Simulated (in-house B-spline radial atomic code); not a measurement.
# K¹⁶⁺: excited configurations in jj coupling

Aim: the energies of several excited configurations of K¹⁶⁺ above a reference configuration, each from its own self-consistent run.

Method: Dirac-Hartree-Fock, average of configuration, Fermi nucleus, basis-set limit. Code: in-house B-spline radial atomic code version 1.

## Step 1: The system

- element: potassium (Z = 19)
- charge: +16
- electrons: 3
- configuration: 1s2 2s1
- Hamiltonian: Dirac-Coulomb
- nucleus: Fermi, rms radius 3.435 fm

Input settings:

```ini
Z = 19
electrons = 3.0
configuration = 1s2 2s1
hamiltonian = dirac
method = hf
spin_polarised = False
nucleus = fermi
rms_radius = 3.4349
mass_number = 39
atomic_mass = 38.96370648482
speed_of_light = 137.035999084
```

The reference is known from an earlier run: -388.929875 hartree in all. Up to eight levels, counted from the top:

```csv
orbital,occupation,energy (eV),<r> (bohr)
1s1/2,2,-4517.76,0.08012
2s1/2,1,-1034.75,0.3360
```

## Step 2: 1s2 5g-1

In configurations, a minus sign after the shell means j = l − 1/2 and a plus sign j = l + 1/2; the count of electrons follows.

Settings: those of step 1 with these lines changed.

```diff
@@ -2,3 +2,3 @@
 electrons = 3.0
-configuration = 1s2 2s1
+configuration = 1s2 5g-1
 hamiltonian = dirac
```

Results of the run (chosen fields of its result record, rounded):

```text
status: converged
iterations: 7
energy [hartree]: {"total": -356.685596474, "kinetic": 360.056594522, "nuclear": -729.837255351, "coulomb": 24.8292909624, "exact_exchange": -11.7342266079}
breit [hartree]: {"gaunt": 0.08732656, "retardation": -5.677473e-10, "frequency_dependence": 2.579063e-11}
qed [hartree]: {"self_energy": 0.1039795, "uehling": -0.007510906, "wichmann_kroll": 2.501036e-05}
recoil [hartree]: 0.005021867
total_with_corrections [hartree]: -356.496754476
orbitals [hartree, bohr; first row names the columns]:
  - ["name", "occ", "eps", "<r>"]
  - ["1s1/2", 2.0, -168.90438, 0.080035]
  - ["5g7/2", 1.0, -5.7817801, 1.6168]
sum_r [bohr^k]: {"-1": 38.41253, "1": 1.776843, "2": 2.868901}
energy_minus_base [hartree]: 32.2442781
energy_minus_base_with_corrections [hartree]: 32.2308968
```

It took 0.29 s on 1 thread, shared host.

energy_minus_base is the energy less that of the reference run.

## Step 3: 1s2 3p-1

Settings: those of step 2 with these lines changed.

```diff
@@ -2,3 +2,3 @@
 electrons = 3.0
-configuration = 1s2 5g-1
+configuration = 1s2 3p-1
 hamiltonian = dirac
```

Main fields:

```text
status: converged
iterations: 7
energy [hartree]: {"total": -367.161165469, "kinetic": 370.66259631, "nuclear": -753.263624675, "coulomb": 27.2401589202, "exact_exchange": -11.8002960246}
breit [hartree]: {"gaunt": 0.09206396, "retardation": -0.0007693565, "frequency_dependence": 3.704942e-07}
qed [hartree]: {"self_energy": 0.10388, "uehling": -0.007506181, "wichmann_kroll": 2.499505e-05}
recoil [hartree]: 0.005091493
total_with_corrections [hartree]: -366.968380233
orbitals [hartree, bohr; first row names the columns]:
  - ["name", "occ", "eps", "<r>"]
  - ["1s1/2", 2.0, -167.73194, 0.080078]
  - ["3p1/2", 1.0, -16.257426, 0.72507]
sum_r [bohr^k]: {"-1": 39.6455, "1": 0.885228, "2": 0.6233955}
energy_minus_base [hartree]: 21.7687091
energy_minus_base_with_corrections [hartree]: 21.7592711
```

It took 0.17 s on 1 thread, shared host.

## Step 4: Configuration 1s2 5p+1

Settings: those of step 3 with these lines changed.

```diff
@@ -2,3 +2,3 @@
 electrons = 3.0
-configuration = 1s2 3p-1
+configuration = 1s2 5p+1
 hamiltonian = dirac
```

Main fields:

```text
status: converged
iterations: 7
energy [hartree]: {"total": -356.719109354, "kinetic": 360.099091996, "nuclear": -729.893982252, "coulomb": 24.8236855017, "exact_exchange": -11.7479045989}
breit [hartree]: {"gaunt": 0.0878451, "retardation": -0.0001637167, "frequency_dependence": -4.323915e-06}
qed [hartree]: {"self_energy": 0.1039834, "uehling": -0.007509868, "wichmann_kroll": 2.500698e-05}
recoil [hartree]: 0.005007428
total_with_corrections [hartree]: -356.529926363
orbitals [hartree, bohr; first row names the columns]:
  - ["name", "occ", "eps", "<r>"]
  - ["1s1/2", 2.0, -168.91402, 0.080043]
  - ["5p3/2", 1.0, -5.8152959, 2.1334]
sum_r [bohr^k]: {"-1": 38.41552, "1": 2.29346, "2": 5.1425}
energy_minus_base [hartree]: 32.2107652
energy_minus_base_with_corrections [hartree]: 32.1977249
```

Wall time 0.28 s (1 thread, shared host).

## Step 5: Run with 1s2 5f-1

Settings: those of step 4 with these lines changed.

```diff
@@ -2,3 +2,3 @@
 electrons = 3.0
-configuration = 1s2 5p+1
+configuration = 1s2 5f-1
 hamiltonian = dirac
```

Main fields:

```text
status: converged
iterations: 7
energy [hartree]: {"total": -356.687108714, "kinetic": 360.061079476, "nuclear": -729.843942733, "coulomb": 24.829993525, "exact_exchange": -11.7342389823}
breit [hartree]: {"gaunt": 0.08732738, "retardation": -1.10916e-07, "frequency_dependence": 5.522015e-09}
qed [hartree]: {"self_energy": 0.1039786, "uehling": -0.007510904, "wichmann_kroll": 2.501035e-05}
recoil [hartree]: 0.005021888
total_with_corrections [hartree]: -356.49826682
orbitals [hartree, bohr; first row names the columns]:
  - ["name", "occ", "eps", "<r>"]
  - ["1s1/2", 2.0, -168.90403, 0.080035]
  - ["5f5/2", 1.0, -5.7832923, 1.8514]
sum_r [bohr^k]: {"-1": 38.41288, "1": 2.011492, "2": 3.903949}
energy_minus_base [hartree]: 32.2427659
energy_minus_base_with_corrections [hartree]: 32.2293845
```

Run time: 0.28 s. Hardware: 1 thread, shared host.

## Step 6: Configuration 1s2 6f-1

Settings: those of step 5 with these lines changed.

```diff
@@ -2,3 +2,3 @@
 electrons = 3.0
-configuration = 1s2 5f-1
+configuration = 1s2 6f-1
 hamiltonian = dirac
```

Main fields:

```text
status: converged
iterations: 7
energy [hartree]: {"total": -354.919871521, "kinetic": 358.291605371, "nuclear": -725.891152168, "coulomb": 24.4139106046, "exact_exchange": -11.7342353291}
breit [hartree]: {"gaunt": 0.08732714, "retardation": -7.885401e-08, "frequency_dependence": 3.949037e-09}
qed [hartree]: {"self_energy": 0.1039795, "uehling": -0.007510904, "wichmann_kroll": 2.501035e-05}
recoil [hartree]: 0.004997007
total_with_corrections [hartree]: -354.731053816
orbitals [hartree, bohr; first row names the columns]:
  - ["name", "occ", "eps", "<r>"]
  - ["1s1/2", 2.0, -169.11207, 0.080035]
  - ["6f5/2", 1.0, -4.0160551, 2.8215]
sum_r [bohr^k]: {"-1": 38.20484, "1": 2.981598, "2": 9.036294}
energy_minus_base [hartree]: 34.0100031
energy_minus_base_with_corrections [hartree]: 33.9965975
```

It took 0.29 s on 1 thread, shared host.

## Step 7: Energies above the reference

| net move | configuration | energy above the reference (eV) | with Breit, QED, recoil (eV) | largest <r> (bohr) |
| --- | --- | --- | --- | --- |
| 2s → 3p1/2 | 1s2 3p-1 | 592.36 | 592.10 | 0.725 |
| 2s → 5p3/2 | 1s2 5p+1 | 876.50 | 876.14 | 2.13 |
| 2s → 5f5/2 | 1s2 5f-1 | 877.37 | 877.01 | 1.85 |
| 2s → 5g7/2 | 1s2 5g-1 | 877.41 | 877.05 | 1.62 |
| 2s → 6f5/2 | 1s2 6f-1 | 925.46 | 925.09 | 2.82 |

**Reading.** The lowest of them is 2s → 3p1/2 at 592.36 eV and the highest 2s → 6f5/2 at 925.46 eV. These are averages over configurations, without correlation, not spectroscopic levels.
